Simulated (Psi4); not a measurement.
**B2PLYP/def2-SVP (core potential, density fitting for correlation) run of InCNClF (SMILES N#[C][In]([F])[Cl])**

What is the vertical singlet–triplet gap of InCNClF at B2PLYP/def2-SVP (core potential, density fitting for correlation)? 

The results are computed with Psi4 1.11.

8 further runs of the same task are left out: 6 that didn't finish, 2 set aside as unsound or not needed.

## Step 1: The molecule

InCNClF has 5 atoms, charge 0, and is taken as a singlet. SMILES: `N#[C][In]([F])[Cl]`. The shape is that of a PBE0-D4/def2-TZVP optimisation.

Bond lengths: N1–C2 1.152 Å, C2–In3 2.082 Å, In3–F4 1.924 Å, In3–Cl5 2.280 Å. Angles: N1–C2–In3 178.9°, C2–In3–F4 118.2°, C2–In3–Cl5 125.8°, F4–In3–Cl5 115.9°.

## Step 2: The energy at B2PLYP/def2-SVP (core potential, density fitting for correlation)

File cclfinn.xyz:

```xyz
5
CClFInN
N     -1.392600     1.451400     1.648800
C     -0.781900     0.784400     0.934900
In     0.330400    -0.389600    -0.376400
F      0.434400    -2.280900    -0.039700
Cl     1.459700     0.361000    -2.209100
```

File run_ase.py:

```python
import numpy as np
from ase.calculators.psi4 import Psi4
from ase.io import read

mol = read('cclfinn.xyz')
calc = Psi4(atoms=mol, method='b2plyp', basis='def2-SVP', memory='2200MB', num_threads=1, charge=0, multiplicity=1, label='calc')
calc.psi4.set_options({'puream': True, 'e_convergence': 1e-09, 'd_convergence': 1e-08, 'scf_type': 'pk', 'dft_radial_points': 99, 'dft_spherical_points': 590, 'num_frozen_docc': 12})
mol.calc = calc

print(f'energy: {mol.get_potential_energy():.6f} eV')
```

Run with:

```console
$ python run_ase.py
```

calc.dat:

```text
=> Loading Basis Set <=

    Name: DEF2-SVP
    Role: ORBITAL
    Keyword: BASIS

    !!!  WARNING: ECP capability is in beta. Please check occupations closely.  !!!

         ---------------------------------------------------------
                                   SCF
                              RKS Reference
                        1 Threads,   2098 MiB Core
         ---------------------------------------------------------

  ==> Geometry <==

    Molecular point group: c1
    Full point group: C1

    Geometry (in Angstrom), charge = 0, multiplicity = 1:

       Center              X                  Y                   Z               Mass
    ------------   -----------------  -----------------  -----------------  -----------------
         N           -1.743481226229     1.686112391339     2.094968229401    14.003074004430
         C           -1.132781226229     1.019112391339     1.381068229401    12.000000000000
         IN          -0.020481226229    -0.154887608661     0.069768229401   114.903878776000
         F            0.083518773771    -2.046187608661     0.406468229401    18.998403162730
         CL           1.108818773771     0.595712391339    -1.762931770599    34.968852682000

  Running in c1 symmetry.

  Rotational constants: A =      0.11708  B =      0.05603  C =      0.03790 [cm^-1]
  Rotational constants: A =   3509.84740  B =   1679.79351  C =   1136.07454 [MHz]
  Nuclear repulsion =  275.341192797407359

  Charge       = 0
  Multiplicity = 1
  Electrons    = 60
  Nalpha       = 30
  Nbeta        = 30

  ==> Algorithm <==

  SCF Algorithm Type is PK.
  DIIS enabled.
  MOM disabled.
  Fractional occupation disabled.
  Guess Type is SAD.
  Energy threshold   = 1.00e-09
  Density threshold  = 1.00e-08
  Integral threshold = 1.00e-12

  ==> Primary Basis <==

  Basis Set: DEF2-SVP
    Blend: DEF2-SVP
    Number of shells: 36
    Number of basis functions: 86
    Number of Cartesian functions: 92
    Spherical Harmonics?: true
    Max angular momentum: 2

  Core potential: DEF2-SVP
    Number of shells: 4
    Number of ECP primitives: 18
    Number of ECP core electrons: 28
    Max angular momentum: 3

  ==> DFT Potential <==

   => LibXC <=

    Version 7.1.2

   => Composite Functional: B2PLYP <=

    B2PLYP Double Hybrid Exchange-Correlation Functional

    Deriv               =              1
    GGA                 =           TRUE
    Meta                =          FALSE

    Exchange Hybrid     =           TRUE
    MP2 Hybrid          =           TRUE

   => Exchange Functionals <=

    0.4700     XC_GGA_X_B88

   => Exact (HF) Exchange <=

    0.5300               HF

   => Correlation Functionals <=

    0.7300     XC_GGA_C_LYP

   => MP2 Correlation <=

    0.2700       MP2

   => LibXC Density Thresholds  <==

    XC_GGA_C_LYP:  1.00E-14
    XC_GGA_X_B88:  1.00E-15

   => Molecular Quadrature <=

    Radial Scheme          =       TREUTLER
    Pruning Scheme         =           NONE
    Nuclear Scheme         =       TREUTLER

    Blocking Scheme        =         OCTREE
    BS radius alpha        =              1
    Pruning alpha          =              1
    Radial Points          =             99
    Spherical Points       =            590
    Total Points           =         279219
    Total Blocks           =           2128
    Max Points             =            256
    Max Functions          =             80
    Weights Tolerance      =       1.00E-15

  ==> Integral Setup <==

  Using in-core PK algorithm.
   Calculation information:
      Number of atoms:                   5
      Number of AO shells:              36
      Number of primitives:             77
      Number of atomic orbitals:        92
      Number of basis functions:        86

      Integral cutoff                 1.00e-12
      Number of threads:                 1

  Performing in-core PK
  Using 13998822 doubles for integral storage.
  We computed 171238 shell quartets total.
  Whereas there are 222111 unique shell quartets.

  ==> DiskJK: Disk-Based J/K Matrices <==

    J tasked:                  Yes
    K tasked:                  Yes
    wK tasked:                  No
    Memory [MiB]:             1104
    Schwarz Cutoff:          1E-12

  Cached 100.0% of DFT collocation blocks in 0.458 [GiB].

  Minimum eigenvalue in the overlap matrix is 2.8750467858E-03.
  Reciprocal condition number of the overlap matrix is 7.3218003364E-04.
    Using symmetric orthogonalization.

  ==> Pre-Iterations <==

  SCF Guess: Superposition of Atomic Densities via on-the-fly atomic UHF (no occupation information).

   -------------------------
    Irrep   Nso     Nmo
   -------------------------
     A         86      86
   -------------------------
    Total      86      86
   -------------------------

  ==> Iterations <==

                        Total Energy        Delta E     RMS |[F,P]|

   @RKS iter SAD:  -840.11435100168205   -8.40114e+02   0.00000e+00
   @RKS iter   1:  -841.82459907485338   -1.71025e+00   6.86434e-03 DIIS/ADIIS
   @RKS iter   2:  -841.78199418613451    4.26049e-02   8.53931e-03 DIIS/ADIIS
   @RKS iter   3:  -841.97826926285529   -1.96275e-01   1.25625e-03 DIIS/ADIIS
   @RKS iter   4:  -841.98317146101260   -4.90220e-03   4.22170e-04 DIIS/ADIIS
   @RKS iter   5:  -841.98367776206783   -5.06301e-04   1.52991e-04 DIIS/ADIIS
   @RKS iter   6:  -841.98374797279212   -7.02107e-05   3.46894e-05 DIIS
   @RKS iter   7:  -841.98375301103135   -5.03824e-06   7.41673e-06 DIIS
   @RKS iter   8:  -841.98375332551223   -3.14481e-07   1.98374e-06 DIIS
   @RKS iter   9:  -841.98375335338801   -2.78758e-08   6.67286e-07 DIIS
   @RKS iter  10:  -841.98375335746789   -4.07988e-09   1.64563e-07 DIIS
   @RKS iter  11:  -841.98375335787489   -4.06999e-10   6.21490e-08 DIIS
   @RKS iter  12:  -841.98375335793673   -6.18456e-11   1.69306e-08 DIIS
   @RKS iter  13:  -841.98375335794128   -4.54747e-12   3.98154e-09 DIIS
  Energy and wave function converged.

  ==> Post-Iterations <==

   Electrons on quadrature grid:
      Ntotal   =   60.0000009424 ; deviation = 9.424e-07

    Orbital Energies [Eh]
    ---------------------

    Doubly Occupied:

       1A   -102.900873     2A    -25.318914     3A    -14.882747
       4A    -10.678710     5A     -9.933550     6A     -7.578562
       7A     -7.573844     8A     -7.573352     9A     -5.057830
      10A     -3.406119    11A     -3.398745    12A     -3.396615
      13A     -1.270993    14A     -1.050557    15A     -0.994463
      16A     -0.969823    17A     -0.966047    18A     -0.964195
      19A     -0.956777    20A     -0.911982    21A     -0.603185
      22A     -0.514552    23A     -0.483103    24A     -0.480047
      25A     -0.465557    26A     -0.441031    27A     -0.430433
      28A     -0.425708    29A     -0.408489    30A     -0.403247

    Virtual:

      31A     -0.055251    32A     -0.046772    33A      0.016328
      34A      0.092971    35A      0.097154    36A      0.124029
      37A      0.138080    38A      0.181930    39A      0.237637
      40A      0.272239    41A      0.369984    42A      0.412300
      43A      0.424302    44A      0.457826    45A      0.552516
      46A      0.582430    47A      0.618535    48A      0.620871
      49A      0.705970    50A      0.734346    51A      0.786976
      52A      0.869390    53A      0.872042    54A      0.893023
      55A      0.914132    56A      0.931560    57A      0.955614
      58A      0.979719    59A      1.042695    60A      1.073715
      61A      1.103059    62A      1.255324    63A      1.337265
      64A      1.376240    65A      1.386602    66A      1.442132
      67A      1.708636    68A      1.714640    69A      1.767192
      70A      1.793054    71A      1.865369    72A      2.379461
      73A      2.380711    74A      2.636085    75A      2.981149
      76A      2.986374    77A      3.264841    78A      3.267171
      79A      3.273128    80A      3.295416    81A      3.339455
      82A      3.445979    83A     16.016945    84A     16.891708
      85A     17.578267    86A     61.026920

    Final Occupation by Irrep:
              A
    DOCC [    30 ]
    NA   [    30 ]
    NB   [    30 ]

  @RKS Final Energy:  -841.98375335794128

   => Energetics <=

    Nuclear Repulsion Energy =            275.3411927974073592
    One-Electron Energy =               -1782.6367699081893079
    Two-Electron Energy =                 697.7542408551099697
    DFT Exchange-Correlation Energy =     -32.4424171022692107
    Empirical Dispersion Energy =           0.0000000000000000
    VV10 Nonlocal Energy =                  0.0000000000000000
    Total Energy =                       -841.9837533579412820

Computation Completed

Properties will be evaluated at   0.000000,   0.000000,   0.000000 [a0]

Properties computed using the SCF density matrix

 Multipole Moments:

 ------------------------------------------------------------------------------------
     Multipole            Electronic (a.u.)      Nuclear  (a.u.)        Total (a.u.)
 ------------------------------------------------------------------------------------

 L = 1.  Multiply by 2.5417464519 to convert [e a0] to [Debye]
 Dipole X            :          0.0012013            0.3220593            0.3232606
 Dipole Y            :        -11.9760766           12.0493539            0.0732773
 Dipole Z            :          3.0941355           -3.5816097           -0.4874742
 Magnitude           :                                                    0.5894897

 ------------------------------------------------------------------------------------

	total time  =          7 seconds =       0.12 minutes

   => Loading Basis Set <=

    Name: (DEF2-SVP AUX)
    Role: RIFIT
    Keyword: DF_BASIS_MP2

	 --------------------------------------------------------
	                          DF-MP2
	      2nd-Order Density-Fitted Moller-Plesset Theory
	              RMP2 Wavefunction,   1 Threads

	 --------------------------------------------------------

   => Auxiliary Basis Set <=

  Basis Set: (DEF2-SVP AUX)
    Blend: DEF2-SVP-RI
    Number of shells: 98
    Number of basis functions: 320
    Number of Cartesian functions: 383
    Spherical Harmonics?: true
    Max angular momentum: 4

	 --------------------------------------------------------
	                 NBF =    86, NAUX =   320
	 --------------------------------------------------------
	   CLASS    FOCC     OCC    AOCC    AVIR     VIR    FVIR
	   PAIRS      12      30      18      56      56       0
	 --------------------------------------------------------

	-----------------------------------------------------------
	 ==================> DF-MP2 Energies <====================
	-----------------------------------------------------------
	 Reference Energy          =    -841.9837533579412820 [Eh]
	 Singles Energy            =      -0.0000000000000000 [Eh]
	 Same-Spin Energy          =      -0.2325245016528882 [Eh]
	 Opposite-Spin Energy      =      -0.6059322500438130 [Eh]
	 Correlation Energy        =      -0.8384567516967012 [Eh]
	 Total Energy              =    -842.8222101096380356 [Eh]
	-----------------------------------------------------------
	 ================> DF-SCS-MP2 Energies <==================
	-----------------------------------------------------------
	 SCS Same-Spin Scale       =       0.3333333333333333 [-]
	 SCS Opposite-Spin Scale   =       1.2000000000000000 [-]
	 SCS Same-Spin Energy      =      -0.0775081672176294 [Eh]
	 SCS Opposite-Spin Energy  =      -0.7271187000525756 [Eh]
	 SCS Correlation Energy    =      -0.8046268672702050 [Eh]
	 SCS Total Energy          =    -842.7883802252115402 [Eh]
	-----------------------------------------------------------

    B2PLYP Energy Summary
    ---------------------
    DFT Reference Energy                  =  -841.9837533579412820
    Scaled MP2 Correlation                =    -0.2263833229581093
    @Final double-hybrid DFT total energy =  -842.2101366808993816

	total time  =          0 seconds =       0.00 minutes
```

Standard output:

```text
energy: -22917.705143 eV
```

Run time: 8.4 s. Hardware: 1 thread of Intel Xeon 6975P-C (Granite Rapids), shared host; peak memory 0.8 GiB.

(Part 1 of 2 ends here.)
